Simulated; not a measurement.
# NaYC: one candidate of a structure search

Where does this trial cell of NaYC go when cell and atoms are let free?

Program: an electronic-structure code. Level of theory: DFT PBE, scalar-relativistic, plane waves, PAW. These are calculated values, not measurements.

### Step 1. Starting point

Symmetry: P4/nmm, No. 129, tetragonal system. Conventional cell: a = 4.247 Å, b = 4.247 Å, c = 6.007 Å, α = 90.00°, β = 90.00°, γ = 90.00°. Na (site symmetry -4m2) has 4 C at 2.60 Å as nearest neighbours. Around Y (site symmetry -4m2) lie 4 C at 2.60 Å. C (site symmetry 4mm) is surrounded by 4 Na at 2.60 Å and 4 Y at 2.60 Å.

Structure file:

```xyz
6
Lattice="4.2474 0.0000 0.0000 0.0000 4.2474 0.0000 0.0000 0.0000 6.0068" Properties=species:S:1:pos:R:3 pbc="T T T"
Na    2.1237    2.1237    3.0034
Na    0.0000    0.0000    3.0034
Y     0.0000    0.0000    0.0000
Y     2.1237    2.1237    0.0000
C     2.1237    0.0000    4.5051
C     0.0000    2.1237    1.5017
```

The cell is invented: ordered mixture on the cation sites of antifluorite (P4/nmm, No. 129). The dimensions are guesses.

### Step 2. Probe: one point on a coarse mesh

Contents of input.yaml:

```yaml
crystal:
  lattice:
    - [4.24741521, 0.0, 0.0]
    - [0.0, 4.24741521, 0.0]
    - [0.0, 0.0, 6.0067522]
  atoms:
    - { symbol: Na, position: [0.5, 0.5, 0.5] }
    - { symbol: Na, position: [0.0, 0.0, 0.5] }
    - { symbol: "Y", position: [0.0, 0.0, 0.0] }
    - { symbol: "Y", position: [0.5, 0.5, 0.0] }
    - { symbol: C, position: [0.5, 0.0, 0.75] }
    - { symbol: C, position: [0.0, 0.5, 0.25] }
basis:
  ecutwfc: 420
kpoints:
  mp_grid: { grid: [4, 4, 4] }
hamiltonian:
  xc: pbe
scf:
  occupations: { method: gaussian, width: 0.1 }
  lower_state_search: "off"
output:
  forces: true
  stress: true
  eigenvalues: true
```

Started as:

```bash
$ dft run input.yaml --threads 1 --pin off --max-ram 2048MiB --backend cpu --events-out ev --progress --plain --runs-dir out
```

The program printed, cut to the lines that bear on the results:

```text
Warning: RAYON_NUM_THREADS=1 ignored (pool sized by the plan → 1); use --threads N
[...]
Pseudopotentials: kind: paw
Pseudopotential: Na, paw, valence charge 9, recommended cutoff 420 eV (normal), Na.paw
Pseudopotential: Y, paw, valence charge 11, recommended cutoff 420 eV (normal), Y.paw
Pseudopotential: C, paw, valence charge 4, recommended cutoff 420 eV (normal), C.paw
Functional definition: PBE
[...]
Crystal: 6 atoms, lattice volume = 108.365 Å³
Basis set: ecut = 420 eV, 2101 PW (Γ), exchange–correlation on 60×60×90 points (8 copies of the dense FFT grid, shifted against one another)
Bands: 30, of which v1, the nominal top of the filled ones, is band 24 counted from 1 (23 counted from 0)
Symmetry: 16 space group operations
[...]
SCF converged after 8 iterations
Free energy (F): -11168.656175 eV
[...]
E sigma→0 (E₀):  -11168.653364 eV
Entropy (-TS):   -0.005622 eV (-0.937 meV/atom)
Fermi energy:    8.076142 eV
[...]
--- Forces (eV/Å), atoms counted from 1 ---
  atom   1  Na     0.00000000     0.00000000    -0.00000000
  atom   2  Na     0.00000000     0.00000000    -0.00000000
  atom   3  Y      0.00000000     0.00000000    -0.00000000
  atom   4  Y      0.00000000     0.00000000    -0.00000000
  atom   5  C      0.00000000     0.00000000     2.84882543
  atom   6  C      0.00000000     0.00000000    -2.84882543
[...]
--- Stress (GPa, compression-positive) ---
        4.436260       0.000000       0.000000
        0.000000       4.436260       0.000000
        0.000000       0.000000       0.049178
  P = ⅓ Tr σ = 2.9739 GPa (29.739 kbar)
--- Band table (eV; the first three rows and the last of 18) ---
[...]
```

It took 1.1 s on 1 thread of AMD EPYC 9R45 (Zen 5), shared host; peak memory 0.46 GiB.

The probe gives pressure 3.0 GPa, largest force 2.85 eV/Å, gap on this mesh none (metal). A guess like this is first relaxed loosely on the coarse mesh.

### Step 3. Spin check on a coarse mesh

input.yaml, as its differences from that of step 2:

```diff
@@ -10,4 +10,4 @@
     - { symbol: "Y", position: [0.5, 0.5, 0.0] }
-    - { symbol: C, position: [0.5, 0.0, 0.75] }
-    - { symbol: C, position: [0.0, 0.5, 0.25] }
+    - { symbol: C, position: [0.5, 0.0, 0.75], spin: 1.0 }
+    - { symbol: C, position: [0.0, 0.5, 0.25], spin: 1.0 }
 basis:
@@ -25 +25,4 @@
   eigenvalues: true
+  populations: true
+magnetization:
+  spin_polarized: true
```

Started as:

```bash
$ dft run input.yaml --threads 1 --pin off --max-ram 2048MiB --backend cpu --events-out ev --progress --plain --runs-dir out
```

The program printed, cut to the lines that bear on the results:

```text
[...]
SCF converged after 16 iterations
Magnetization: -0.0000 μB (24.0000 up, 24.0000 down)
Absolute magnetization: 0.0000 μB (∫|ρ↑−ρ↓|, with the PAW one-centre terms)
Spin contamination: 0.0000 ħ² per cell (⟨S²⟩ above its minimum at these occupations)
[...]
        0.000000       0.000000       0.049401
  P = ⅓ Tr σ = 2.9741 GPa (29.741 kbar)
--- Band table (eV; the first three rows and the last of 36) ---
[...]
--- Löwdin populations: 6 sites ---
  site symbol       q [e]    m [muB]
     0     Na      8.3715     0.0000
     1     Na      8.3715     0.0000
     2      Y     10.5125     0.0000
     3      Y     10.5125     0.0000
     4      C      5.0219    -0.0000
     5      C      5.0219    -0.0000
  spilling = 0.003920 (of n_electrons = 48.000000)
```

Wall time 4.3 s (1 thread of AMD EPYC 9R45 (Zen 5), shared host); peak memory 0.5 GiB.

By site:

| atom | Löwdin electrons |
| --- | --- |
| Na1 | 8.37 |
| Na2 | 8.37 |
| Y3 | 10.51 |
| Y4 | 10.51 |
| C5 | 5.02 |
| C6 | 5.02 |

The Löwdin counts miss 0.19 of the 48 electrons, which the atomic orbitals do not span, so they are no charges.

The same cell is solved with trial moments on C. The largest site moment that stays is 0.00 μB and the cell's total 0.00 μB. The workflow keeps spin only above 0.25 μB on a site, so the next run goes without spin.

(Continued in part 2 of 3.)
